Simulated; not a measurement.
# CaHCl: the cost of one run

Computed with an electronic-structure code (DFT PBE, scalar-relativistic, plane waves, PAW, unless a step's input says otherwise).

## 1. The system as given

Symmetry: P4/nmm, No. 129, tetragonal system. The conventional cell has a = 3.851 Å, b = 3.851 Å, c = 6.861 Å, α = 90.00°, β = 90.00°, γ = 90.00°. Ca (site symmetry 4mm) is surrounded by 4 H at 2.17 Å and 5 Cl at 2.93 to 3.09 Å. H (site symmetry -4m2) is surrounded by 4 Ca at 2.17 Å. Cl (site symmetry 4mm) is surrounded by 4 H at 2.84 Å and 5 Ca at 2.93 to 3.09 Å.

Coordinates:

```
Ca H Cl
1.0
     3.85100    0.00000    0.00000
     0.00000    3.85100    0.00000
     0.00000    0.00000    6.86100
Ca H Cl
2 2 2
Direct
  0.00000 0.50000 0.14600
  0.50000 0.00000 0.85400
  0.00000 0.00000 0.00000
  0.50000 0.50000 0.00000
  0.00000 0.50000 0.69500
  0.50000 0.00000 0.30500
```

This is candidate A: structure reported for this formula (P4/nmm, No. 129).

(A quick probe on a coarse mesh, which set the mesh and smearing, is not shown.)

## 3. A loose first relaxation (candidate A)

input.yaml

```yaml
crystal:
  lattice:
    - [3.851, 0.0, 0.0]
    - [0.0, 3.851, 0.0]
    - [0.0, 0.0, 6.861]
  atoms:
    - { symbol: Ca, position: [0.0, 0.5, 0.146] }
    - { symbol: Ca, position: [0.5, 0.0, 0.854] }
    - { symbol: H, position: [0.0, 0.0, 0.0] }
    - { symbol: H, position: [0.5, 0.5, 0.0] }
    - { symbol: Cl, position: [0.0, 0.5, 0.695] }
    - { symbol: Cl, position: [0.5, 0.0, 0.305] }
basis:
  ecutwfc: 420
kpoints:
  mp_grid: { grid: [4, 4, 4] }
hamiltonian:
  xc: pbe
scf:
  occupations: { method: gaussian, width: 0.1 }
  lower_state_search: "off"
output:
  forces: true
  stress: true
  eigenvalues: true
relax:
  adjacent_minimum: "off"
  f_tol: 0.04
  max_steps: 70
  cell: { stress_tol: 0.4 }
```

Started as:

```console
$ dft run input.yaml --threads 1 --pin off --max-ram 2560MiB --backend cpu --events-out ev --progress --plain --runs-dir out
```

What time and memory should one allow on 1 thread of Arm Neoverse V2, shared host?

About 18 s, with a peak of 0.35 GiB.
